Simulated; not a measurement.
# 6 OCS in a periodic box: molecular dynamics, part 3 of 3

The plan is to see how the packed molecules move, order and perhaps react. The start is relaxed first. Runs: 260 steps of 1 fs under a Langevin thermostat at 400 K; 390 steps of 1.5 fs under a Langevin thermostat at 400 K. The molecules were packed at random to 1.502 g/cm³.

DFT PBE+D3(BJ), plane waves, PAW, scalar-relativistic, no spin polarisation.

### Step 11. Positions and forces

Positions (Å) and forces (eV/Å):

```xyz
18
Lattice="7.358 0.000 0.000 0.000 7.358 0.000 0.000 0.000 7.358" Properties=species:S:1:pos:R:3:forces:R:3 pbc="T T T" time_fs=97.5 T=311 dE=-0.3612
O     3.107    1.471    0.537   -0.010    0.044   -0.136
C     3.044    0.304    0.514   -0.161   -1.103   -0.091
S     2.908   -1.268    0.473    0.144    0.893    0.149
O     7.511    3.439    5.667   -0.055    0.383   -0.160
C     7.364    2.356    6.079    0.438    1.740   -0.493
S     7.240    0.968    6.677   -0.331   -2.282    0.983
O     2.227    4.502    3.108    0.330   -0.529    0.461
C     2.974    4.019    3.881   -0.194    0.780   -0.378
S     4.025    3.504    4.908   -0.167   -0.162    0.136
O     6.778    5.406    0.980   -1.944   -2.381    0.235
C     6.056    4.451    1.120    1.898    2.122   -0.425
S     5.157    3.178    1.276    0.258    0.456    0.084
O     5.290    0.608    3.925    1.089   -0.693   -0.660
C     6.056   -0.298    3.875   -2.019    1.516    0.770
S     6.908   -1.562    4.065    0.713   -0.870   -0.064
O     2.816   -0.234    4.903   -0.685    0.343   -1.434
C     2.192    0.377    4.110   -0.286    0.987    0.486
S     1.341    1.392    3.208    0.982   -1.244    0.538
18
Lattice="7.358 0.000 0.000 0.000 7.358 0.000 0.000 0.000 7.358" Properties=species:S:1:pos:R:3:forces:R:3 pbc="T T T" time_fs=195.0 T=392 dE=-0.2577
O     3.017    1.477    0.187    0.004   -0.706   -0.264
C     2.948    0.312    0.353    0.109    0.717    0.352
S     2.849   -1.193    0.739   -0.163    0.096   -0.401
O     7.986    3.636    6.062   -0.424   -2.002    0.850
C     7.724    2.516    6.371   -0.225    0.318   -0.573
S     7.316    0.995    6.672    0.310    1.655   -0.118
O     2.563    4.531    2.946    0.466   -0.769    0.757
C     3.113    3.974    3.834   -1.385    1.441   -1.504
S     3.713    3.319    5.077    0.888   -0.658    1.199
O     6.004    5.474    0.583    0.062   -0.657    0.642
C     5.655    4.441    1.032    0.265    1.377   -1.154
S     5.077    3.068    1.446    0.120   -0.593    0.494
O     5.233    0.752    3.865   -0.677    0.041    0.279
C     5.800   -0.250    4.041    0.880   -0.076   -0.693
S     6.764   -1.485    4.096   -0.493   -0.277    0.299
O     2.367   -0.401    4.393    1.161   -1.079    1.575
C     1.861    0.544    3.982   -1.316    1.609   -2.706
S     1.157    1.614    3.030    0.417   -0.435    0.967
18
Lattice="7.358 0.000 0.000 0.000 7.358 0.000 0.000 0.000 7.358" Properties=species:S:1:pos:R:3:forces:R:3 pbc="T T T" time_fs=292.5 T=477 dE=-0.5556
O     3.384    0.794   -0.609   -0.466   -1.357    1.953
C     2.960   -0.013    0.161    0.474    1.388   -2.111
S     2.266   -1.127    0.994   -0.041   -0.281    0.296
O     7.940    3.470    6.599   -0.163   -0.289    0.306
C     7.616    2.351    6.761    0.432    1.466   -0.629
S     7.196    0.875    6.861   -0.497   -1.065    0.178
O     2.225    4.273    3.381   -1.865    1.004   -2.255
C     2.876    3.959    4.265    1.270   -0.230    1.378
S     3.797    3.561    5.429    0.560   -0.418    0.928
O     5.317    5.795    0.783    0.150   -1.334   -0.075
C     5.242    4.636    1.002    0.214    0.812    0.456
S     5.150    3.131    1.451   -0.037    0.478   -0.247
O     5.115    0.610    3.566   -0.924    1.762   -0.880
C     5.672   -0.340    3.885    0.929   -1.948    1.138
S     6.366   -1.634    4.449    0.118    0.223   -0.355
O     2.373   -0.206    4.501    0.274   -0.567   -0.360
C     1.895    0.519    3.724   -0.371    0.578    0.436
S     1.200    1.622    2.861   -0.056   -0.225   -0.158
18
Lattice="7.358 0.000 0.000 0.000 7.358 0.000 0.000 0.000 7.358" Properties=species:S:1:pos:R:3:forces:R:3 pbc="T T T" time_fs=390.0 T=459 dE=-0.3736
O     4.054    0.325   -0.104   -0.745   -0.311    0.148
C     3.190   -0.323    0.363    1.797    1.431   -1.013
S     2.050   -1.132    0.979   -1.122   -1.294    0.620
O     7.845    3.610    6.506   -0.018   -0.013    0.189
C     7.635    2.469    6.646   -0.709   -0.534    0.733
S     7.215    0.990    6.982    0.175    0.553   -0.493
O     1.528    4.491    4.446    1.229    0.192   -0.233
C     2.592    4.168    4.829   -0.539   -0.506   -0.222
S     3.937    3.546    5.355   -0.413    0.207   -0.037
O     5.701    5.939    1.214   -0.081   -1.333    0.074
C     5.506    4.812    1.511    0.692    1.701   -0.640
S     5.331    3.329    1.900   -0.325   -0.897    0.187
O     4.787    0.261    3.046    0.053    0.226    0.318
C     5.398   -0.440    3.753    0.646   -0.499    0.570
S     6.263   -1.424    4.642   -0.586    0.816   -0.538
O     2.484   -0.158    4.400    0.212    0.124    0.113
C     1.839    0.573    3.762   -0.726   -0.067    0.059
S     0.835    1.456    2.942    0.460    0.203    0.164
18
Lattice="7.358 0.000 0.000 0.000 7.358 0.000 0.000 0.000 7.358" Properties=species:S:1:pos:R:3:forces:R:3 pbc="T T T" time_fs=487.5 T=304 dE=-0.5078
O     3.550    0.542   -0.155   -0.719   -0.939    0.713
C     2.930   -0.337    0.336    0.716    0.507   -0.547
S     2.135   -1.554    0.933    0.301    0.436   -0.064
O     7.559    3.849    6.886    0.145   -1.833   -0.265
C     7.526    2.657    6.874    0.006    1.462   -0.146
S     7.454    1.102    6.831   -0.215    0.174    0.194
O     1.918    4.614    4.045   -0.095   -0.086    0.410
C     2.684    3.959    4.646   -1.199    1.364   -1.497
S     3.762    3.103    5.298    1.333   -1.129    1.280
O     6.221    5.746    0.954   -0.268   -0.180   -0.401
C     5.912    4.693    1.359    0.157    1.179    0.733
S     5.508    3.450    2.200   -0.391   -0.688   -0.256
O     4.670    0.672    3.204   -0.306    0.117   -0.315
C     5.262   -0.140    3.789    0.937   -0.878    0.939
S     6.097   -1.204    4.620   -0.621    0.627   -0.564
O     2.126   -0.153    4.462    1.378   -1.819    1.047
C     1.601    0.695    3.910   -1.935    3.007   -1.401
S     0.804    1.932    3.282    0.776   -1.319    0.140
18
Lattice="7.358 0.000 0.000 0.000 7.358 0.000 0.000 0.000 7.358" Properties=species:S:1:pos:R:3:forces:R:3 pbc="T T T" time_fs=585.0 T=454 dE=-0.6838
O     3.269    0.664    0.202   -0.523   -0.872    0.794
C     2.770   -0.329    0.604    0.877    1.234   -1.075
S     2.155   -1.694    0.992   -0.351   -0.493    0.368
O     7.499    3.663    6.173   -0.091   -0.804    0.369
C     7.266    2.595    6.616    0.113    1.227   -0.504
S     6.894    1.213    7.218    0.032   -0.503   -0.093
O     2.337    4.475    4.056    1.258   -0.494    0.687
C     3.053    3.869    4.778   -0.852   -0.251    0.491
S     3.782    2.964    5.876   -0.382    1.043   -1.274
O     5.917    5.871    1.117   -0.097    0.761   -0.008
C     5.671    4.835    1.581    0.251   -0.741   -0.553
S     5.427    3.365    2.044   -0.299    0.181    0.352
O     4.733    0.855    3.126   -1.567    2.072   -1.379
C     5.280    0.011    3.663    0.989   -1.546    1.028
S     6.026   -1.141    4.368    0.537   -0.688    0.764
O     2.168   -0.018    4.745    0.066   -0.556    0.404
C     1.651    0.704    3.995    0.761   -0.383    0.549
S     1.089    1.725    2.993   -0.722    0.812   -0.920
```

On run 2: Against a set 400 K the second half averages 385 K with a spread of 85 K (in equilibrium 18 atoms would scatter by about 77 K, over a far longer run). Over the second half O atoms stand 1.1 Å (root mean square) from where they began, and the farthest move is 1.8 Å.

### Step 12. Summary of results

This closing draws on all 3 parts.

| quantity | value |
| --- | --- |
| relaxation of the start | 12 moves, 2.825 eV lower |
| run 1: length | 260 steps of 1 fs |
| run 1: temperature, first and last step | 378 and 331 K |
| run 1: temperature, second half | mean 383 K, from 292 to 488 K |
| run 1: potential energy, second half | +48 meV/atom from this run's first step |
| run 1: mean square displacement, second half | O 0.301, S 0.142, C 0.131 Å² |
| run 2: length | 390 steps of 1.5 fs |
| run 2: temperature, first and last step | 378 and 454 K |
| run 2: temperature, second half | mean 385 K, from 208 to 617 K |
| run 2: potential energy, second half | -26 meV/atom from this run's first step |
| run 2: mean square displacement, second half | O 1.1, S 0.492, C 0.392 Å² |

**Reading.** Mean temperatures of the second halves: 383 K, 385 K. In the last run: over the second half O atoms stand 1.1 Å (root mean square) from where they began, and the farthest move is 1.8 Å. Averages from a run of 585 fs with 18 atoms are rough. Accuracy level and mesh were kept low to afford the steps.

Wall time of the runs with 18 atoms in the input: PBE-D3(BJ) relaxation, 46 s; PBE-D3(BJ) dynamics run (2 runs), 11 to 16 min each. They ran on one thread of Arm Neoverse V1. Launch command: `dft run input.yaml --threads 1 --pin off --max-ram 3072MiB --backend cpu --events-out ev --progress --plain --runs-dir out`. This isn't a like-for-like benchmark. The hosts were shared, and the program was a development build.
